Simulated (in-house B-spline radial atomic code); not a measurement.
# Bi²⁺ in a hard spherical wall

What does confinement do to Bi²⁺? The free system is solved first, then the same system inside hard walls. More than one configuration is followed.

Method: scalar-relativistic (spin-free one-electron X2C) Hartree-Fock, spin-polarised, average of configuration, Fermi nucleus, basis-set limit. Code: in-house B-spline radial atomic code version 1.

## Step 1: What is computed

* element: bismuth (Z = 83)
* charge: +2
* electrons: 81
* configuration: [Xe] 4f14 5d10 6s2 6p1
* Hamiltonian: scalar-relativistic (X2C)
* nucleus: Fermi, rms radius 5.521 fm

The outer shells:

[Xe] 4f14 5d10 6s2 6p1
```
[Xe] core
4f [↑↓][↑↓][↑↓][↑↓][↑↓][↑↓][↑↓]
5d [↑↓][↑↓][↑↓][↑↓][↑↓]
6s [↑↓]
6p [↑ ][  ][  ]
```

Where spins are not typed, each open shell is filled with up spins first.

Settings, as recorded:

```ini
Z = 83
electrons = 81.0
configuration = [Xe] 4f14 5d10 6s2 6p1
hamiltonian = x2c
method = hf
spin_polarised = True
nucleus = fermi
rms_radius = 5.5211
mass_number = 209
atomic_mass = 208.980398599
speed_of_light = 137.035999084
```

From the earlier run of the reference: total energy -21528.581284 hartree. Levels, eight at most:

```tsv
orbital	occupation	energy (eV)	<r> (bohr)
4f down	7	-197.13	0.4396
5p up	3	-133.30	0.9530
5p down	3	-133.16	0.9530
5d up	5	-53.469	1.221
5d down	5	-53.299	1.213
6s up	1	-35.165	2.128
6s down	1	-33.045	2.108
6p up	1	-23.189	2.648
```

## Step 2: Wall at 4.33 bohr, configuration [Xe] 4f14 5d10 6s2 6p1

The settings differ from step 1 so:

```diff
@@ -11 +11,2 @@
 speed_of_light = 137.035999084
+wall_radius = 4.33
```

The program writes no log. Results of the run, from its result record (rounded, main fields):

```text
{
  "status": "converged",
  "scf [iteration, energy, orbital gradient]": [
    [1, -21527.4876509, 0.929],
    [2, -21528.2462902, 0.115],
    [3, -21528.4758253, 0.0204],
    [4, -21528.4779421, 0.00914],
    [5, -21528.4782032, 0.00104],
    [6, -21528.478213, 0.000492],
    [7, -21528.4782163, 9.03e-05],
    [8, -21528.4782164, 1.7e-05],
    [9, -21528.4782164, 1.32e-06],
    [10, -21528.4782164, 3.05e-07]
  ],
  "energy [hartree]": {"total": -21528.4782164, "kinetic": 25176.6176152, "nuclear": -54566.1188083, "coulomb": 8258.09997454, "exact_exchange": -397.076997833},
  "orbitals [hartree, bohr; first row names the columns]": [
    ["name", "occ", "eps", "<r>"],
    ["1s up", 1.0, -3346.1037, 0.014913],
    ["1s down", 1.0, -3346.102, 0.014913],
    ["2s up", 1.0, -607.50756, 0.065527],
    ["2s down", 1.0, -607.50723, 0.065527],
    ["2p up", 3.0, -522.48431, 0.059862],
    ["2p down", 3.0, -522.48304, 0.059862],
    ["3s up", 1.0, -149.81048, 0.1707],
    ["3s down", 1.0, -149.80918, 0.1707],
    ["3p up", 3.0, -125.0338, 0.17257],
    ["3p down", 3.0, -125.03178, 0.17257],
    ["3d up", 5.0, -98.767169, 0.15751],
    ["3d down", 5.0, -98.766624, 0.1575],
    ["4s up", 1.0, -36.312803, 0.37681],
    ["4s down", 1.0, -36.310031, 0.37682],
    ["4p up", 3.0, -28.018774, 0.40043],
    ["4p down", 3.0, -28.015365, 0.40045],
    ["4d up", 5.0, -18.070969, 0.42141],
    ["4d down", 5.0, -18.069611, 0.42138],
    ["5s up", 1.0, -7.2765054, 0.84082],
    ["5s down", 1.0, -7.2686572, 0.84128],
    ["5p up", 3.0, -4.8420314, 0.95359],
    ["5p down", 3.0, -4.835028, 0.95346],
    ["4f up", 7.0, -7.1849068, 0.43961],
    ["4f down", 7.0, -7.1837712, 0.43959],
    ["5d up", 5.0, -1.911129, 1.2239],
    ["5d down", 5.0, -1.9027153, 1.2148],
    ["6s up", 1.0, -1.2537289, 2.0452],
    ["6s down", 1.0, -1.1626337, 2.0323],
    ["6p up", 1.0, -0.77657424, 2.3281]
  ],
  "sum_r [bohr^k]": {"-1": 685.4118, "1": 42.99857, "2": 47.18766},
  "energy_minus_base [hartree]": 0.103067237
}
```

Run time: 0.6 s. Hardware: 1 thread, shared host.

energy_minus_base is the energy less that of the reference run.

## Step 3: Wall at 2.37 bohr, configuration [Xe] 4f14 5d10 6s2 6p1

The settings differ from step 2 so:

```diff
@@ -11,2 +11,2 @@
 speed_of_light = 137.035999084
-wall_radius = 4.33
+wall_radius = 2.37
```

Main fields:

```text
{
  "status": "converged",
  "scf [iteration, energy, orbital gradient]": [
    [1, -21521.8687664, 0.934],
    [2, -21522.904672, 0.174],
    [3, -21523.5550826, 0.0207],
    [4, -21523.5626838, 0.009],
    [5, -21523.5630911, 0.00143],
    [6, -21523.56313, 0.000946],
    [7, -21523.5631454, 6.48e-05],
    [8, -21523.5631454, 1.55e-05],
    [9, -21523.5631454, 1.06e-06],
    [10, -21523.5631454, 1.36e-07]
  ],
  "energy [hartree]": {"total": -21523.5631454, "kinetic": 25200.758763, "nuclear": -54653.9926217, "coulomb": 8328.14148909, "exact_exchange": -398.470775778},
  "orbitals [hartree, bohr; first row names the columns]": [
    ["name", "occ", "eps", "<r>"],
    ["1s up", 1.0, -3345.0808, 0.014913],
    ["1s down", 1.0, -3345.0737, 0.014913],
    ["2s up", 1.0, -606.52056, 0.065528],
    ["2s down", 1.0, -606.51722, 0.065528],
    ["2p up", 3.0, -521.49277, 0.059864],
    ["2p down", 3.0, -521.48599, 0.059864],
    ["3s up", 1.0, -148.86511, 0.17071],
    ["3s down", 1.0, -148.85893, 0.17071],
    ["3p up", 3.0, -124.0852, 0.17258],
    ["3p down", 3.0, -124.07643, 0.17259],
    ["3d up", 5.0, -97.81107, 0.15752],
    ["3d down", 5.0, -97.807245, 0.15752],
    ["4s up", 1.0, -35.411888, 0.37686],
    ["4s down", 1.0, -35.398617, 0.37689],
    ["4p up", 3.0, -27.115753, 0.40067],
    ["4p down", 3.0, -27.100612, 0.40073],
    ["4d up", 5.0, -17.167779, 0.42195],
    ["4d down", 5.0, -17.159507, 0.42187],
    ["5s up", 1.0, -6.5452902, 0.84505],
    ["5s down", 1.0, -6.5104165, 0.84661],
    ["5p up", 3.0, -4.1394198, 0.96088],
    ["5p down", 3.0, -4.1077751, 0.96043],
    ["4f up", 7.0, -6.2826589, 0.44159],
    ["4f down", 7.0, -6.2765245, 0.44148],
    ["5d up", 5.0, -1.2040443, 1.1511],
    ["5d down", 5.0, -1.1805828, 1.1467],
    ["6s up", 1.0, 0.024560073, 1.4696],
    ["6s down", 1.0, 0.16015246, 1.4659],
    ["6p up", 1.0, 1.0825906, 1.4802]
  ],
  "sum_r [bohr^k]": {"-1": 686.4787, "1": 40.39142, "2": 36.93232},
  "energy_minus_base [hartree]": 5.01813823
}
```

Wall time 0.52 s (1 thread, shared host).

## Step 4: Wall at 4.33 bohr, configuration [Xe] 4f14 5d10 5f1 6s2

Settings, as recorded:

```ini
Z = 83
electrons = 81.0
configuration = [Xe] 4f14 5d10 5f1 6s2
hamiltonian = x2c
method = hf
spin_polarised = True
nucleus = fermi
rms_radius = 5.5211
mass_number = 209
atomic_mass = 208.980398599
speed_of_light = 137.035999084
wall_radius = 4.33
```

Main fields:

```text
{
  "status": "converged",
  "scf [iteration, energy, orbital gradient]": [
    [1, -21526.7028419, 0.928],
    [2, -21527.4899655, 0.116],
    [3, -21527.709835, 0.0205],
    [4, -21527.711964, 0.00923],
    [5, -21527.7123019, 0.00108],
    [6, -21527.7123152, 0.000471],
    [7, -21527.7123179, 9.66e-05],
    [8, -21527.7123181, 2.22e-05],
    [9, -21527.7123181, 2.36e-06],
    [10, -21527.7123181, 5.05e-07]
  ],
  "energy [hartree]": {"total": -21527.7123181, "kinetic": 25176.043221, "nuclear": -54563.9722796, "coulomb": 8257.23407446, "exact_exchange": -397.017333992},
  "orbitals [hartree, bohr; first row names the columns]": [
    ["name", "occ", "eps", "<r>"],
    ["1s up", 1.0, -3346.1273, 0.014913],
    ["1s down", 1.0, -3346.1275, 0.014913],
    ["2s up", 1.0, -607.52537, 0.065527],
    ["2s down", 1.0, -607.52593, 0.065527],
    ["2p up", 3.0, -522.50193, 0.059862],
    ["2p down", 3.0, -522.50255, 0.059862],
    ["3s up", 1.0, -149.82309, 0.1707],
    ["3s down", 1.0, -149.82244, 0.1707],
    ["3p up", 3.0, -125.04592, 0.17257],
    ["3p down", 3.0, -125.04516, 0.17257],
    ["3d up", 5.0, -98.780972, 0.1575],
    ["3d down", 5.0, -98.780274, 0.1575],
    ["4s up", 1.0, -36.322409, 0.37681],
    ["4s down", 1.0, -36.322409, 0.37681],
    ["4p up", 3.0, -28.027653, 0.40044],
    ["4p down", 3.0, -28.027708, 0.40044],
    ["4d up", 5.0, -18.081633, 0.42136],
    ["4d down", 5.0, -18.081736, 0.42136],
    ["5s up", 1.0, -7.274591, 0.84142],
    ["5s down", 1.0, -7.2743767, 0.84091],
    ["5p up", 3.0, -4.8419193, 0.95437],
    ["5p down", 3.0, -4.838576, 0.95302],
    ["4f up", 7.0, -7.1965909, 0.43948],
    ["4f down", 7.0, -7.1951778, 0.43952],
    ["5d up", 5.0, -1.9202953, 1.222],
    ["5d down", 5.0, -1.9042367, 1.2148],
    ["5f up", 1.0, -0.0088693494, 2.3893],
    ["6s up", 1.0, -1.1920115, 2.0352],
    ["6s down", 1.0, -1.166935, 2.0326]
  ],
  "sum_r [bohr^k]": {"-1": 685.3861, "1": 43.04033, "2": 47.45648},
  "energy_minus_base [hartree]": 0.868965557
}
```

Wall time 0.47 s (1 thread, shared host).

## Step 5: Wall at 2.37 bohr, configuration [Xe] 4f14 5d10 5f1 6s2

The settings differ from step 4 so:

```diff
@@ -11,2 +11,2 @@
 speed_of_light = 137.035999084
-wall_radius = 4.33
+wall_radius = 2.37
```

Main fields:

```text
{
  "status": "converged",
  "scf [iteration, energy, orbital gradient]": [
    [1, -21521.5525304, 0.932],
    [2, -21522.6100301, 0.184],
    [3, -21523.3033523, 0.0206],
    [4, -21523.3103985, 0.00906],
    [5, -21523.3108554, 0.00137],
    [6, -21523.3108895, 0.00084],
    [7, -21523.3109026, 5.76e-05],
    [8, -21523.3109026, 1.65e-05],
    [9, -21523.3109026, 1.06e-06],
    [10, -21523.3109026, 1.74e-07]
  ],
  "energy [hartree]": {"total": -21523.3109026, "kinetic": 25196.1852669, "nuclear": -54650.0339623, "coulomb": 8329.00857916, "exact_exchange": -398.470786371},
  "orbitals [hartree, bohr; first row names the columns]": [
    ["name", "occ", "eps", "<r>"],
    ["1s up", 1.0, -3345.1184, 0.014913],
    ["1s down", 1.0, -3345.1188, 0.014913],
    ["2s up", 1.0, -606.53314, 0.065527],
    ["2s down", 1.0, -606.53353, 0.065527],
    ["2p up", 3.0, -521.50506, 0.059863],
    ["2p down", 3.0, -521.50563, 0.059863],
    ["3s up", 1.0, -148.8558, 0.17071],
    ["3s down", 1.0, -148.85046, 0.1707],
    ["3p up", 3.0, -124.07451, 0.17259],
    ["3p down", 3.0, -124.06845, 0.17258],
    ["3d up", 5.0, -97.807169, 0.15752],
    ["3d down", 5.0, -97.800571, 0.15751],
    ["4s up", 1.0, -35.393531, 0.37687],
    ["4s down", 1.0, -35.389547, 0.37689],
    ["4p up", 3.0, -27.095448, 0.4007],
    ["4p down", 3.0, -27.091965, 0.40072],
    ["4d up", 5.0, -17.154513, 0.42181],
    ["4d down", 5.0, -17.150389, 0.42184],
    ["5s up", 1.0, -6.5008781, 0.8475],
    ["5s down", 1.0, -6.4822952, 0.84584],
    ["5p up", 3.0, -4.105885, 0.96264],
    ["5p down", 3.0, -4.0749919, 0.95998],
    ["4f up", 7.0, -6.2750915, 0.44126],
    ["4f down", 7.0, -6.2644316, 0.44131],
    ["5d up", 5.0, -1.2028108, 1.1508],
    ["5d down", 5.0, -1.1463942, 1.1477],
    ["5f up", 1.0, 1.3344665, 1.387],
    ["6s up", 1.0, 0.14257543, 1.466],
    ["6s down", 1.0, 0.17806546, 1.4678]
  ],
  "sum_r [bohr^k]": {"-1": 686.4314, "1": 40.30082, "2": 36.60196},
  "energy_minus_base [hartree]": 5.27038104
}
```

It took 0.41 s on 1 thread, shared host.

## Step 6: Wall at 4.33 bohr, configuration [Xe] 4f14 5d10 6s2 6d1

Settings, as recorded:

```ini
Z = 83
electrons = 81.0
configuration = [Xe] 4f14 5d10 6s2 6d1
hamiltonian = x2c
method = hf
spin_polarised = True
nucleus = fermi
rms_radius = 5.5211
mass_number = 209
atomic_mass = 208.980398599
speed_of_light = 137.035999084
wall_radius = 4.33
```

Main fields:

```text
{
  "status": "converged",
  "scf [iteration, energy, orbital gradient]": [
    [1, -21526.8349465, 0.929],
    [2, -21527.5919344, 0.117],
    [3, -21527.8322068, 0.0204],
    [4, -21527.834358, 0.00916],
    [5, -21527.8346879, 0.00101],
    [6, -21527.8347001, 0.000469],
    [7, -21527.8347032, 9.82e-05],
    [8, -21527.8347034, 1.98e-05],
    [9, -21527.8347034, 1.99e-06],
    [10, -21527.8347034, 3.61e-07]
  ],
  "energy [hartree]": {"total": -21527.8347034, "kinetic": 25176.7382059, "nuclear": -54563.0378919, "coulomb": 8255.48993373, "exact_exchange": -397.024951135},
  "orbitals [hartree, bohr; first row names the columns]": [
    ["name", "occ", "eps", "<r>"],
    ["1s up", 1.0, -3346.1383, 0.014913],
    ["1s down", 1.0, -3346.1383, 0.014913],
    ["2s up", 1.0, -607.53908, 0.065527],
    ["2s down", 1.0, -607.53742, 0.065527],
    ["2p up", 3.0, -522.51557, 0.059862],
    ["2p down", 3.0, -522.51368, 0.059862],
    ["3s up", 1.0, -149.841, 0.1707],
    ["3s down", 1.0, -149.84041, 0.1707],
    ["3p up", 3.0, -125.06383, 0.17257],
    ["3p down", 3.0, -125.063, 0.17257],
    ["3d up", 5.0, -98.798855, 0.1575],
    ["3d down", 5.0, -98.797155, 0.15751],
    ["4s up", 1.0, -36.343941, 0.37682],
    ["4s down", 1.0, -36.341957, 0.37682],
    ["4p up", 3.0, -28.049494, 0.40045],
    ["4p down", 3.0, -28.047311, 0.40045],
    ["4d up", 5.0, -18.104607, 0.42137],
    ["4d down", 5.0, -18.101459, 0.42139],
    ["5s up", 1.0, -7.3109109, 0.8414],
    ["5s down", 1.0, -7.3012968, 0.8415],
    ["5p up", 3.0, -4.8794525, 0.95331],
    ["5p down", 3.0, -4.8688006, 0.95405],
    ["4f up", 7.0, -7.2176454, 0.43967],
    ["4f down", 7.0, -7.2157594, 0.43961],
    ["5d up", 5.0, -1.9490805, 1.2155],
    ["5d down", 5.0, -1.939706, 1.2153],
    ["6s up", 1.0, -1.2194834, 2.0381],
    ["6s down", 1.0, -1.1974303, 2.0199],
    ["6d up", 1.0, -0.12864448, 2.6661]
  ],
  "sum_r [bohr^k]": {"-1": 685.3748, "1": 43.27993, "2": 48.75638},
  "energy_minus_base [hartree]": 0.746580238
}
```

Wall time 0.47 s (1 thread, shared host).

## Step 7: Wall at 2.37 bohr, configuration [Xe] 4f14 5d10 6s2 6d1

The settings differ from step 6 so:

```diff
@@ -11,2 +11,2 @@
 speed_of_light = 137.035999084
-wall_radius = 4.33
+wall_radius = 2.37
```

Main fields:

```text
{
  "status": "converged",
  "scf [iteration, energy, orbital gradient]": [
    [1, -21520.0213818, 0.933],
    [2, -21521.0692847, 0.178],
    [3, -21521.7453814, 0.0207],
    [4, -21521.7528339, 0.00904],
    [5, -21521.7532439, 0.00139],
    [6, -21521.7532808, 0.000917],
    [7, -21521.7532962, 6.01e-05],
    [8, -21521.7532962, 1.8e-05],
    [9, -21521.7532962, 1.53e-06],
    [10, -21521.7532962, 1.76e-07]
  ],
  "energy [hartree]": {"total": -21521.7532962, "kinetic": 25201.5664427, "nuclear": -54655.4813727, "coulomb": 8330.55111347, "exact_exchange": -398.389479675},
  "orbitals [hartree, bohr; first row names the columns]": [
    ["name", "occ", "eps", "<r>"],
    ["1s up", 1.0, -3345.0515, 0.014913],
    ["1s down", 1.0, -3345.0511, 0.014913],
    ["2s up", 1.0, -606.48004, 0.065528],
    ["2s down", 1.0, -606.47051, 0.065528],
    ["2p up", 3.0, -521.45138, 0.059864],
    ["2p down", 3.0, -521.44109, 0.059864],
    ["3s up", 1.0, -148.82333, 0.17071],
    ["3s down", 1.0, -148.81922, 0.17071],
    ["3p up", 3.0, -124.0418, 0.17259],
    ["3p down", 3.0, -124.03689, 0.17259],
    ["3d up", 5.0, -97.773887, 0.15752],
    ["3d down", 5.0, -97.764598, 0.15753],
    ["4s up", 1.0, -35.375677, 0.37689],
    ["4s down", 1.0, -35.364391, 0.37692],
    ["4p up", 3.0, -27.078623, 0.40075],
    ["4p down", 3.0, -27.067178, 0.40077],
    ["4d up", 5.0, -17.142018, 0.42188],
    ["4d down", 5.0, -17.126018, 0.42194],
    ["5s up", 1.0, -6.5209814, 0.84639],
    ["5s down", 1.0, -6.485031, 0.8475],
    ["5p up", 3.0, -4.1207111, 0.95984],
    ["5p down", 3.0, -4.087217, 0.96208],
    ["4f up", 7.0, -6.2534344, 0.44183],
    ["4f down", 7.0, -6.2438659, 0.44165],
    ["5d up", 5.0, -1.1965085, 1.1491],
    ["5d down", 5.0, -1.1689888, 1.1492],
    ["6s up", 1.0, 0.11544889, 1.47],
    ["6s down", 1.0, 0.1599733, 1.4659],
    ["6d up", 1.0, 2.8905505, 1.4471]
  ],
  "sum_r [bohr^k]": {"-1": 686.4967, "1": 40.36837, "2": 36.9127},
  "energy_minus_base [hartree]": 6.82798744
}
```

Wall time 0.48 s (1 thread, shared host).

## Step 8: Results

| configuration | radius (bohr) | energy above the free system (eV) | highest level (eV) |
| --- | --- | --- | --- |
| [Xe] 4f14 5d10 6s2 6p1 | 4.33 | 2.805 | -21.132 (6p up) |
| [Xe] 4f14 5d10 6s2 6p1 | 2.37 | 136.55 | 29.459 (6p up) |
| [Xe] 4f14 5d10 5f1 6s2 | 4.33 | 23.646 | -0.241 (5f up) |
| [Xe] 4f14 5d10 5f1 6s2 | 2.37 | 143.41 | 36.313 (5f up) |
| [Xe] 4f14 5d10 6s2 6d1 | 4.33 | 20.315 | -3.501 (6d up) |
| [Xe] 4f14 5d10 6s2 6d1 | 2.37 | 185.80 | 78.656 (6d up) |

What this shows: For [Xe] 4f14 5d10 6s2 6p1 the energy above the free reference is 2.805 eV at 4.33 bohr and 136.55 eV at 2.37 bohr. Its highest level passes zero between 4.33 and 2.37 bohr; in smaller spheres the level is positive, pushed up by confinement, and the wall keeps the electron in. Of [Xe] 4f14 5d10 6s2 6p1 and [Xe] 4f14 5d10 5f1 6s2, the first stays lower at every radius that both share. At 2.37 bohr the lowest of all 3 is [Xe] 4f14 5d10 6s2 6p1. A hard wall is a crude model of an atom's surroundings.
